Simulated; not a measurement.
# Gd (hcp): which electronic and magnetic state is lowest

Task: compare starts of the moments and shells of Gd (hcp) at a fixed cell.

Program: an electronic-structure code. Level of theory: DFT LDA+U (U_eff = 5 eV on Gd 4f), scalar-relativistic, plane waves, PAW. These are calculated values, not measurements.

9 further runs of the same task are left out: 8 that didn't finish, 1 set aside as unsound or not needed.

## (1) Starting point

It takes space group P6_3/mmc (No. 194, hexagonal). The conventional cell has a = 3.640 Å, b = 3.640 Å, c = 5.780 Å, α = 90.00°, β = 90.00°, γ = 120.00°. Gd (site symmetry -6m2) is surrounded by 12 Gd at 3.57 to 3.64 Å.

Coordinates:

```xyz
2
Lattice="3.6400 0.0000 0.0000 -1.8200 3.1523 0.0000 0.0000 0.0000 5.7803" Properties=species:S:1:pos:R:3 pbc="T T T"
Gd    0.0000    2.1016    4.3352
Gd    1.8200    1.0508    1.4451
```

The cell is the measured one, not relaxed. At LDA+U (U_eff = 5 eV on Gd 4f), an earlier run found -3.73 GPa for this cell of 33.163 Å³/atom (10×10×6 mesh), a metal on this mesh, moments in the atoms' spheres Gd 7.46 μB. The cell is stretched at this level.

## (2) No spin polarisation

Input file input.yaml:

```yaml
crystal:
  lattice:
    - [3.6399995402, 0.0, 0.0]
    - [-1.8199997701, 3.1523320716, 0.0]
    - [0.0, 0.0, 5.7803192698]
  atoms:
    - { symbol: Gd, position: [0.3333333333, 0.6666666667, 0.75] }
    - { symbol: Gd, position: [0.6666666667, 0.3333333333, 0.25] }
basis:
  ecutwfc: 420
  ecutrho_ratio: 4
kpoints:
  mp_grid: { grid: [10, 10, 6] }
hamiltonian:
  xc: lda
  hubbard: { sites: [{ species: Gd, l: f, u_eff: 5.0 }] }
scf:
  occupations: { method: gaussian, width: 0.05 }
output:
  forces: true
  stress: true
  eigenvalues: true
  populations: true
  hubbard: { sites: [{ species: Gd, l: f }] }
```

Launch:

```console
> dft run input.yaml --threads 4 --pin off --max-ram 9216MiB --backend cpu --events-out ev --progress --plain --runs-dir out
```

The log of the run (excerpt; [...] marks lines left out):

```text
Warning: RAYON_NUM_THREADS=4 ignored (pool sized by the plan → 4); use --threads N
Gd: projections on atomic orbitals take those of the free atom [Kr 4d10] 4f7 5s2 5p6 5d1 6s2, of charge +0.00 (hamiltonian.pseudopotentials.projection_atoms); the dataset's partial waves leave at most 2.5e-4 of an orbital's norm unspanned inside its sphere
band count auto-derived: 30, from the close of a first SCF at 22 (N_el = 36.0; filled up to band 18; 22 by the electrons, moments and atoms)
[...]
Pseudopotentials: kind: paw
Pseudopotential: Gd, paw, valence charge 18, recommended cutoff 420 eV (normal), Gd.paw
Functional definition: SPW92
[...]
Crystal: 2 atoms, lattice volume = 66.326 Å³
Basis set: ecut = 420 eV, 1291 PW (Γ)
Bands: 22, of which v1, the nominal top of the filled ones, is band 18 counted from 1 (17 counted from 0)
Symmetry: 24 space group operations
Space group: P63/mmc (ITA 194), of the structure as read, at distance tolerance 4.0e-5 Å
k-points: 56 of 600
[...]
SCF iter   1: F=—  HF=-18222.418896 eV  |F-HF|=—  |Δ(HF+E_count)|=         —  Δρ=9.91e-2  dr2=5.50e0  ethr=3.10e-3  ⟨swp⟩=3.9  Hψ=4210  notcnv=0
[...]
SCF 1, on 22 bands, gives its state up after 47 iterations: its loop misplaced 1.29e-3 electrons (bands_taken_in); the run's SCF on all bands sets out from its density
[...]
The result is that of the SCF that stage 1 started: 14 eV lower in free energy than the state whose close was followed first; 10 iterations were spent on what was left
SCF converged after 58 iterations (47 of them on 22 bands)
Free energy (F): -18235.712925 eV
[...]
E sigma→0 (E₀):  -18235.711672 eV
Entropy (-TS):   -0.002507 eV (-1.254 meV/atom)
Fermi energy:    11.586537 eV
[...]
--- Forces (eV/Å), atoms counted from 1 ---
  atom   1  Gd     0.00000000     0.00000000     0.00000000
  atom   2  Gd    -0.00000000    -0.00000000     0.00000000
[...]
--- Stress (GPa, compression-positive) ---
        0.601785      -0.000000       0.000000
       -0.000000       0.601785       0.000000
        0.000000       0.000000       1.540861
  P = ⅓ Tr σ = 0.9148 GPa (9.148 kbar)
--- Band table (eV; the first three rows and the last of 56) ---
[...]
Occupation matrices written to <dir>
--- Löwdin populations: 2 sites ---
  site symbol       q [e]
     0     Gd     17.9321
     1     Gd     17.9321
  spilling = 0.003772 (of n_electrons = 36.000000)
--- Occupation matrices: 2 shells (run DFT+U table (all-electron-ortho-atomic); ε = 9.78e-4) ---
  Gd0 f_4F: site group D3h (-6m2)
  Gd0 f_4F -      Tr n = 3.8982  λ = 0.000 0.001 0.001 0.963 0.976 0.976 0.982  [3× xz2 0.33 E'(0.67) | y(3x2-y2) 1.00 A1'(1.00) | 2× z(x2-y2) 0.50 E''(1.00) | z3 1.00 A2''(1.00)]
  Gd1 f_4F: site group D3h (-6m2)
  Gd1 f_4F -      Tr n = 3.8982  λ = 0.000 0.001 0.001 0.963 0.976 0.976 0.982  [3× xz2 0.33 E'(0.67) | y(3x2-y2) 1.00 A1'(1.00) | 2× z(x2-y2) 0.50 E''(1.00) | z3 1.00 A2''(1.00)]
  Tr n, λ and their labels are of the run-group-symmetrised matrices; stabiliser: 48 of 48 elements of G0×{1,Θ} (closed), max defect 6.4e-15 at τ = 2.1e-4
```

Wall time 8.2 s (4 threads of Intel Xeon 6975P-C (Granite Rapids), shared host); peak memory 0.57 GiB.

This gives: volume 33.163 Å³/atom, pressure 0.91 GPa, a metal on this mesh.

## (3) Seeding on a coarse mesh: antiferromagnetic in the cell, signs +-

Input file input.yaml:

```yaml
crystal:
  lattice:
    - [3.6399995402, 0.0, 0.0]
    - [-1.8199997701, 3.1523320716, 0.0]
    - [0.0, 0.0, 5.7803192698]
  atoms:
    - { symbol: Gd, position: [0.3333333333, 0.6666666667, 0.75], spin: 7.0 }
    - { symbol: Gd, position: [0.6666666667, 0.3333333333, 0.25], spin: -7.0 }
basis:
  ecutwfc: 420
  ecutrho_ratio: 4
kpoints:
  mp_grid: { grid: [4, 4, 3] }
hamiltonian:
  xc: lda
  hubbard: { sites: [{ species: Gd, l: f, u_eff: 5.0 }] }
scf:
  occupations: { method: gaussian, width: 0.05 }
output:
  forces: true
  stress: true
  eigenvalues: true
  populations: true
  hubbard: { sites: [{ species: Gd, l: f }] }
  write_density: true
  write_potential: true
  elf: true
  volumetric_format: npy
magnetization:
  spin_polarized: true
```

Launch:

```console
> dft run input.yaml --threads 4 --pin off --max-ram 9216MiB --backend cpu --events-out ev --progress --plain --runs-dir out
```

The log of the run:

```text
Warning: RAYON_NUM_THREADS=4 ignored (pool sized by the plan → 4); use --threads N
Gd: projections on atomic orbitals take those of the free atom [Kr 4d10] 4f7 5s2 5p6 5d1 6s2, of charge +0.00 (hamiltonian.pseudopotentials.projection_atoms); the dataset's partial waves leave at most 2.5e-4 of an orbital's norm unspanned inside its sphere
Engine: dft, x86_64-unknown-linux-gnu
[... 3 set-up lines as earlier in the session ...]
  exchange = slater_x
  correlation = pw_c
Crystal: 2 atoms, lattice volume = 66.326 Å³
Basis set: ecut = 420 eV, 1291 PW (Γ)
Bands: 30, of which v1, the nominal top of the filled ones, is band 18 counted from 1 (17 counted from 0)
Symmetry: 12 space group operations
Space group: P-6m2 (ITA 187), of the structure as read, at distance tolerance 4.0e-5 Å
Magnetic group: BNS 194.267 (UNI 1497), of the structure as read, at distance tolerance 4.0e-5 Å
k-points: 8 of 48 (time reversal used)
Non-local potential: Gd, projectors of the file, l = 0: 3, l = 1: 2, l = 2: 2, l = 3: 3
PAW form: soft (Blöchl's): semilocal exchange-correlation on the pseudo side does not see the compensation charge
PAW frozen core: Gd, regenerated for the run's functional, and the local potential with it (the file was generated under x = pbe(κ = 0.804, μ = 0.2195149727645171), c = pbe(β = 0.06672455060314922))
PAW one-centre angular grid: Gd, 590 points (default); XC on 64 Gauss nodes
Initial density: superposition of atomic densities (chi_scale 0.1, normalization cell)
Starting moments: Σ|m| = 14 μB on 2 of 2 sites
Starting magnetic order: antiferromagnet; an inversion exchanges its spin sublattices: spin-degenerate at every k-point
Initial wavefunctions: pseudopotential atomic-orbital guess
Functional: x = slater, c = lda
iter 1 solved again at ethr=2.58e-3 eV; its pass at ethr=3.10e-3 eV (dr2=9.28e-1 eV) is discarded
SCF iter   1: F=—  HF=-18251.466219 eV  |F-HF|=—  |Δ(HF+E_count)|=         —  Δρ=3.44e-2 (↑3.44e-2 ↓3.44e-2)  dr2=9.25e-1  dr2_m=5.02e-1  M=-0.000 μB ∫|m|=14.543 μB  β_m=0.30  ethr=2.58e-3  ⟨swp⟩=1.2  Hψ=2375  notcnv=0
Mixer restart at iter 1: flushing history
preconditioner: auto → Resta (q_TF=auto, 2.464 Å⁻¹)  ε∞=4.8  [insulator: Δε(μ)=0.168 eV  Ē_g=13.162 eV  σ=0.050 eV  W_gap=0.51  n_scr=22 (ndim 8)  ℏωp=25.8 eV  f_vac=0.000  D(μ)=3.00/eV (n_scr^D=22)  ε∞_Penn≈4.8]
spin=Collinear: Resta preconditioning applied to the charge; magnetization (m = ρ↑ − ρ↓) channel mixes plain (no charge-response kernel on spin).
SCF iter   2: F=—  HF=-18252.078627 eV  |F-HF|=—  |Δ(HF+E_count)|=   6.12e-1  Δρ=2.81e-2 (↑2.81e-2 ↓2.81e-2)  dr2=5.21e-1  dr2_m=3.59e-1  M=-0.000 μB ∫|m|=14.664 μB  β_m=0.48  ethr=2.57e-3  ⟨swp⟩=4.0  Hψ=872  notcnv=0
SCF iter   3: F=—  HF=-18253.243785 eV  |F-HF|=—  |Δ(HF+E_count)|=    1.17e0  Δρ=6.96e-3 (↑6.95e-3 ↓6.96e-3)  dr2=8.05e-2  dr2_m=8.94e-3  M=-0.000 μB ∫|m|=14.966 μB  β_m=0.53  ethr=1.45e-3  ⟨swp⟩=2.8  Hψ=1074  notcnv=0  defer=106
SCF iter   4: F=—  HF=-18253.259679 eV  |F-HF|=—  |Δ(HF+E_count)|=   1.59e-2  Δρ=2.42e-3 (↑2.42e-3 ↓2.42e-3)  dr2=4.13e-3  dr2_m=1.89e-3  M=0.000 μB ∫|m|=15.031 μB  β_m=0.67  ethr=2.24e-4  ⟨swp⟩=3.0  Hψ=1060  notcnv=0  defer=108
SCF iter   5: F=—  HF=-18253.270893 eV  |F-HF|=—  |Δ(HF+E_count)|=   1.12e-2  Δρ=1.13e-3 (↑1.13e-3 ↓1.13e-3)  dr2=1.54e-3  dr2_m=4.28e-4  M=-0.000 μB ∫|m|=15.024 μB  β_m=0.79  ethr=1.15e-5  ⟨swp⟩=2.8  Hψ=948  notcnv=0  defer=100
SCF iter   6: F=—  HF=-18253.272517 eV  |F-HF|=—  |Δ(HF+E_count)|=   1.62e-3  Δρ=3.03e-4 (↑3.03e-4 ↓3.03e-4)  dr2=1.03e-4  dr2_m=3.38e-5  M=0.000 μB ∫|m|=15.040 μB  β_m=0.89  ethr=4.28e-6  ⟨swp⟩=2.0  Hψ=868  notcnv=0  defer=100
SCF iter   7: F=—  HF=-18253.272652 eV  |F-HF|=—  |Δ(HF+E_count)|=   1.36e-4  Δρ=4.74e-5 (↑4.63e-5 ↓4.74e-5)  dr2=2.36e-6  dr2_m=7.51e-7  M=-0.000 μB ∫|m|=15.047 μB  β_m=0.95  ethr=2.87e-7  ⟨swp⟩=2.2  Hψ=868  notcnv=0  defer=94
SCF iter   8: F=—  HF=-18253.272655 eV  |F-HF|=—  |Δ(HF+E_count)|=   2.24e-6  Δρ=1.14e-5 (↑1.14e-5 ↓6.36e-6)  dr2=1.80e-7  dr2_m=3.61e-8  M=0.000 μB ∫|m|=15.048 μB  β_m=0.90  ethr=6.54e-9  ⟨swp⟩=2.0  Hψ=735  notcnv=0  defer=94
SCF iter   9: F=-18253.272655 eV  HF=-18253.272655 eV  |F-HF|=1.02e-7  |Δ(HF+E_count)|=   9.38e-8  Δρ=5.22e-6 (↑1.69e-6 ↓5.22e-6)  dr2=9.55e-8  dr2_m=4.10e-9  M=-0.000 μB ∫|m|=15.049 μB  ethr=2.78e-10  ⟨swp⟩=14.6  Hψ=4012  notcnv=0
SCF 1 converged in 9 iterations: F = -18253.272655 eV  dr2 = 9.55e-8
SCF converged after 9 iterations
Magnetization: -0.0000 μB (18.0000 up, 18.0000 down)
Absolute magnetization: 15.0486 μB (∫|ρ↑−ρ↓|, with the PAW one-centre terms)
Spin contamination: 7.3330 ħ² per cell (⟨S²⟩ above its minimum at these occupations)
Per-site moments (μB) at R_I (Å): [(7.353394698247829, 1.474048703921451), (-7.353418538643353, 1.474048703921451)]
Free energy (F): -18253.272655 eV
Harris-Foulkes:  -18253.272655 eV  (|F-HF|=1.02e-7)
Internal energy: -18253.268869 eV  (E = F + TS)
E sigma→0 (E₀):  -18253.270762 eV
Entropy (-TS):   -0.003786 eV (-1.893 meV/atom)
Fermi energy:    11.959628 eV
--- Per-component energies (eV) ---
  E_band       = -119.189779
  E_kinetic    = 808.586055
  E_local      = -4250.814683  (includes V_loc(G=0)·N_el)
  E_nonlocal   = 585.619534
  E_hartree    = 1745.638503
  E_xc         = -462.678862
  E_vxc        = -504.961038  (∫ρ·V_xc dr)
  E_hubbard    = 0.081773  (on-site DFT+U / exact-exchange correction)
  E_vhub       = -34.879067  (the Hubbard potential's part of the band-sum identity)
  E_paw        = -12488.701203  (= ΣΔE_a)
  E_vpaw       = -214.016336  (= ΣTr[D̂ρ^β])
  E_aug_tail   = 0.000000  (compensation charges beyond the density's cutoff)
  E_ewald      = -4193.558052
  E_core_change = 2.558066  (= ΣΔE_core)
  E_smearing   = -0.003786  (= −TS)
  E_closure    = 0.000000  (closes the sum)
  Σ components = -18253.272655   (vs F -18253.272655, Δ=0.00e0)
--- Forces (eV/Å), atoms counted from 1 ---
  atom   1  Gd     0.00000000    -0.00000000     0.00000000
  atom   2  Gd     0.00000000     0.00000000     0.00000000
  max |Σ_I F_I| component: 0.00e0 eV/Å
--- Stress (GPa, compression-positive) ---
       -4.052981       0.000000       0.000000
        0.000000      -4.052981       0.000000
        0.000000       0.000000      -4.178402
  P = ⅓ Tr σ = -4.0948 GPa (-40.948 kbar)
--- Band table (eV; the first three rows and the last of 16) ---
  k-point 0 ↑: bands = ["-33.4495", "-30.4139", "-10.9100", "-10.5835", "-10.5835", "-8.5185", "-8.2019", "-8.2019", "4.2345", "4.2729", "4.2915", "4.2915", "4.3212", "4.3212", "4.3706", "7.2666", "9.9017", "13.3048", "13.3048", "13.4523", "13.7978", "14.1699", "14.1699", "14.3190", "14.3527", "14.4463", "14.4463", "14.5408", "14.6705", "14.6705"]
  k-point 1 ↑: bands = ["-33.4492", "-30.4144", "-10.8685", "-10.5826", "-10.5826", "-8.5850", "-8.2032", "-8.2032", "4.2352", "4.2715", "4.2924", "4.2924", "4.3209", "4.3209", "4.3706", "7.9999", "9.5310", "12.6475", "13.1947", "13.1947", "13.3805", "13.9233", "13.9233", "14.2119", "14.3672", "14.3672", "14.4214", "14.4650", "14.4650", "14.5408"]
  k-point 2 ↑: bands = ["-33.4314", "-30.3915", "-10.8495", "-10.8293", "-10.6420", "-8.5098", "-8.5051", "-8.2699", "4.2775", "4.2787", "4.2966", "4.3013", "4.3077", "4.3106", "4.3333", "8.5973", "10.9026", "11.9606", "12.2038", "13.3782", "13.7742", "13.7895", "14.2525", "14.3270", "14.3466", "14.3643", "14.5162", "14.5190", "14.5924", "14.8923"]
  k-point 7 ↓: bands = ["-33.4136", "-30.3687", "-10.9841", "-10.8002", "-10.7929", "-8.6654", "-8.4886", "-8.4518", "4.2697", "4.2893", "4.2924", "4.2985", "4.3019", "4.3259", "4.3280", "10.5850", "10.9136", "11.6839", "12.1637", "12.6336", "13.0222", "13.8230", "14.3287", "14.3546", "14.3751", "14.4500", "14.4629", "14.4929", "14.5933", "15.5760"]
Occupation matrices written to <dir>
--- Löwdin populations: 2 sites ---
  site symbol       q [e]    m [muB]
     0     Gd     17.9695     7.5765
     1     Gd     17.9697    -7.5765
  spilling = 0.001687 (of n_electrons = 36.000000)
--- Occupation matrices: 2 shells (run DFT+U table (all-electron-ortho-atomic); ε = 6.87e-4) ---
  Gd0 f_4F: site group D3h (-6m2)
  Gd0 f_4F up     Tr n = 6.9961  λ = 0.999 0.999 0.999 0.999 0.999 0.999 1.000  [7× z3 0.14 E''(0.29)]
  Gd0 f_4F dn     Tr n = 0.0125  λ = 0.000 0.001 0.001 0.002 0.002 0.002 0.005  [3× xz2 0.33 E'(0.67) | 3× z(x2-y2) 0.33 E''(0.67) | z3 1.00 A2''(1.00)]
  Gd1 f_4F: site group D3h (-6m2)
  Gd1 f_4F up     Tr n = 0.0125  λ = 0.000 0.001 0.001 0.002 0.002 0.002 0.005  [3× xz2 0.33 E'(0.67) | 3× z(x2-y2) 0.33 E''(0.67) | z3 1.00 A2''(1.00)]
  Gd1 f_4F dn     Tr n = 6.9961  λ = 0.999 0.999 0.999 0.999 0.999 0.999 1.000  [7× z3 0.14 E''(0.29)]
  Tr n, λ and their labels are of the run-group-symmetrised matrices; stabiliser: 24 of 48 elements of G0×{1,Θ} (closed), max defect 2.0e-6 at τ = 1.5e-4
```

Caution: the run may have ended on a state that is not the lowest.

Run time: 1.4 s. Hardware: 4 threads of Intel Xeon 6975P-C (Granite Rapids), shared host; peak memory 0.44 GiB.

Result: volume 33.163 Å³/atom, pressure -4.09 GPa, no gap, moments in the atoms' spheres Gd 7.35, -7.35 μB.

(Continued in part 2 of 2.)
